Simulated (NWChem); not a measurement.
# doublet [BI3]+ at 3 levels

Aim: a comparison of 3 runs (UHF/STO-3G, UHF/3-21G, UB2PLYP/def2-SVP) of doublet [BI3]+. 

The results are computed with NWChem 7.3.0.

## Step 1: Starting point

The species is [BI3]+ (4 atoms), meant as a doublet with charge +1. As SMILES of the parent species, `IB(I)I`. The shape is that of a PBE0-D4/def2-TZVP optimisation. That shape belongs to the parent species and isn't relaxed for this state.

Bond lengths: I1–B2 2.110 Å, B2–I3 2.110 Å, B2–I4 2.110 Å. Angles: I1–B2–I3 120.0°, I1–B2–I4 120.0°, I3–B2–I4 120.0°.

## Step 2: A single-point energy at UHF/STO-3G (run 1)

The input, run.py:

```python
from ase import Atoms
from ase.calculators.nwchem import NWChem

atoms = Atoms(['I', 'B', 'I', 'I'], positions=[
    [-1.308500, -0.295200, 1.615600],
    [0.013900, -0.015100, -0.005100],
    [1.876800, -1.006300, -0.030300],
    [-0.526500, 1.256300, -1.600500],
])

calc = NWChem(
    label='calc',
    theory='scf',
    memory='2200 mb',
    basis='STO-3G',
    basispar='spherical bse',
    charge=1,
    scf={'nopen': '1', 'uhf': None, 'thresh': '1e-08', 'maxiter': '80'},
    task='energy',
)
atoms.calc = calc

e = atoms.get_potential_energy()
print(f"E = {e:.6f} eV")
```

Command:

```console
export ASE_NWCHEM_COMMAND="nwchem PREFIX.nwi > PREFIX.nwo"
python run.py
```

What it wrote:

```text
E = -559908.737917 eV
```

The calculator wrote calc.nwi:

```
title "calc"

permanent_dir calc

scratch_dir calc

start calc

geometry units angstrom nocenter noautosym noautoz
  I  -1.3085000000000000e+00 -2.9520000000000002e-01 1.6155999999999999e+00
  B  1.3899999999999999e-02 -1.5100000000000001e-02 -5.1000000000000004e-03
  I  1.8768000000000000e+00 -1.0063000000000000e+00 -3.0300000000000001e-02
  I  -5.2649999999999997e-01 1.2563000000000000e+00 -1.6005000000000000e+00
end

charge 1

memory 2200 mb

basis spherical bse noprint
   * library STO-3G
end

scf
  nopen 1
  uhf
  thresh 1e-08
  maxiter 80
end

task scf energy
```

calc.nwo:

```text
Northwest Computational Chemistry Package (NWChem) 7.3.0
             --------------------------------------------------------

           Job information
           ---------------

    nwchem branch   = 7.3.0
    use scalapack   = T
    input           = calc.nwi
    prefix          = calc.
    data base       = calc/calc.db
    status          = startup
    nproc           =        1

           Memory information
           ------------------

[... 5 lines left out ...]
    hardfail = no
[... 36 lines left out ...]
            Nuclear Dipole moment (a.u.)
[... 76 lines left out ...]
 2-e energy   =    9086.913844
[... 19 lines left out ...]
  ga_iter_lsolve: convergence stagnant ... aborting solve
[... 13 lines left out ...]
      One electron energy = -31148.186018731551
[... 9 lines left out ...]
          Final alpha eigenvalues
[... 314 lines left out ...]
                     UHF Final Beta Molecular Orbital Analysis
[... 182 lines left out ...]
       Multipole analysis of the density wrt the origin
       ------------------------------------------------

     L   x y z        total         alpha         beta         nuclear
     -   - - -        -----         -----         ----         -------
     0   0 0 0      1.000000    -82.000000    -81.000000    164.000000

     1   1 0 0      1.948221     -2.778077      0.408463      4.317835
[... 8 lines of this table left out ...]
     2   0 0 2    -58.652288   -520.845508   -516.822132    979.015352

 Task  times  cpu:      118.8s     wall:      118.8s
 Total times  cpu:      118.9s     wall:      118.9s
```

Wall time 2 min (1 thread of Intel Xeon Platinum 8488C (Sapphire Rapids), shared host); peak memory 0.099 GiB.

## Step 3: The energy at UHF/3-21G (run 2)

The input, geom.nw:

```
echo
start geom
memory stack 880 mb heap 220 mb global 1100 mb
charge 1

geometry units atomic noautosym nocenter noautoz
I     -2.47270663    -0.55784715     3.05304153
B      0.02626719    -0.02853486    -0.00963760
I      3.54663799    -1.90163140    -0.05725870
I     -0.99494080     2.37406293    -3.02450666
end

basis "ao basis" spherical bse
I library 3-21G
B library 3-21G
end

scf
doublet
uhf
thresh 1e-08
maxiter 80
end

task scf energy
```

Command:

```console
nwchem geom.nw > geom.out
```

What it wrote:

```text
[...]
  functions       =   102
[...]
  wavefunction    = UHF
[...]
         Total SCF energy = -20686.172072600002
      One electron energy = -31264.162112635044
      Two electron energy =   9158.666582046857
 Nuclear repulsion energy =   1419.323457988186
                       Sz =      0.5000
                 Sz(Sz+1) =      0.7500
                      S^2 =      0.7550
[...]
```

It took 2.5 min on 1 thread of Intel Xeon Platinum 8488C (Sapphire Rapids), shared host; peak memory 0.099 GiB.

## Step 4: A single-point energy at UB2PLYP/def2-SVP (core potential) (run 3)

The input, bi3.nw:

```
start bi3
memory total 2200 mb
charge 1

geometry noautosym nocenter noautoz
  I    -1.308500   -0.295200    1.615600
  B     0.013900   -0.015100   -0.005100
  I     1.876800   -1.006300   -0.030300
  I    -0.526500    1.256300   -1.600500
end

basis "ao basis" spherical bse
  I library def2-SVP
  B library def2-SVP
end

ecp bse
  I library def2-SVP
end

dft
  xc hfexch 0.53 becke88 0.47 lyp 0.73 mp2 0.27
  dftmp2 semidirect
  mult 2
  grid fine
  convergence energy 1e-08
  maxiter 100
  mulliken
  print medium
end

mp2
  freeze core 13
end

task dft energy
```

Command:

```console
nwchem bi3.nw > bi3.out
```

What it wrote:

```text
[...]
          Wavefunction type:  spin polarized.
          No. of atoms     :     4
          No. of electrons :    79
[...]
          Charge           :     1
          Spin multiplicity:     2
[...]
          AO basis - number of functions:    92
[...]
              XC Information
              --------------
                     Hartree-Fock (Exact) Exchange  0.530
                    Becke 1988 Exchange Functional  0.470
              Lee-Yang-Parr Correlation Functional  0.730
[...]
 d= 0,ls=0.0,diis     1   -916.5638209928 -1.28D+03  6.31D-03  1.80D-01     3.4
[...]
 d= 0,ls=0.0,diis    10   -916.6435377075 -2.16D-09  2.93D-07  4.80D-11    29.9
[...]
         Total DFT energy =     -916.643537707471
      One electron energy =    -2299.641409840182
           Coulomb energy =     1086.969728694216
    Exchange-Corr. energy =      -69.446819286846
 Nuclear repulsion energy =      365.474962725343
[...]
      Total Density - Mulliken Population Analysis
     ---------------------------------------------
    Atom       Charge   Shell Charges
 -----------   ------   -------------------------------------------------------
    1 I   25    24.63   0.22  1.83  1.35  0.56  3.12  2.94  2.59  2.00  9.81  0.23
    2 B    5     5.10   1.99  0.93  0.08  1.43  0.60  0.08
    3 I   25    24.63   0.22  1.83  1.35  0.56  3.12  2.94  2.59  2.00  9.81  0.23
    4 I   25    24.63   0.22  1.83  1.35  0.56  3.12  2.94  2.59  2.00  9.81  0.23
[...]
      <S2> =      0.7569 (Exact =     0.7500)
[...]
  Basis functions       =     92
[...]
```

Run time: 38 s. Hardware: 1 thread of Intel Xeon Platinum 8488C (Sapphire Rapids), shared host; peak memory 0.33 GiB.

## Step 5: All runs side by side

```
run                              level  SCF iteration cap  module  core potential    energy (Eh)  HOMO energy (eV)  LUMO energy (eV)   ⟨S²⟩  wall time
  1                         UHF/STO-3G                 80     scf               –  -20576.266766            -12.51             -6.78  0.753      2 min
  2                          UHF/3-21G                 80     scf               –  -20686.172073            -14.38             -8.19  0.755    2.5 min
  3  UB2PLYP/def2-SVP (core potential)                100     dft        def2-SVP    -916.797381            -13.24            -10.23  0.757       38 s
```

## Step 6: Summary of results

```
                                                       quantity          value
                                            run 3: total energy  -916.79738 Eh
run 3: HOMO energy (SCF part's orbitals) (highest over α and β)      -13.24 eV
 run 3: LUMO energy (SCF part's orbitals) (lowest over α and β)      -10.23 eV
                                                    run 3: ⟨S²⟩          0.757
```

What this shows: Some runs of one species differ in core potentials or relativity; totals across that change don't compare. In run 1 the basis is minimal, so dipoles, gaps and forces are rough. In runs 1, 2 relativity is left out where basis or elements ask for it. All runs together took 5.1 min, the longest 2.5 min.
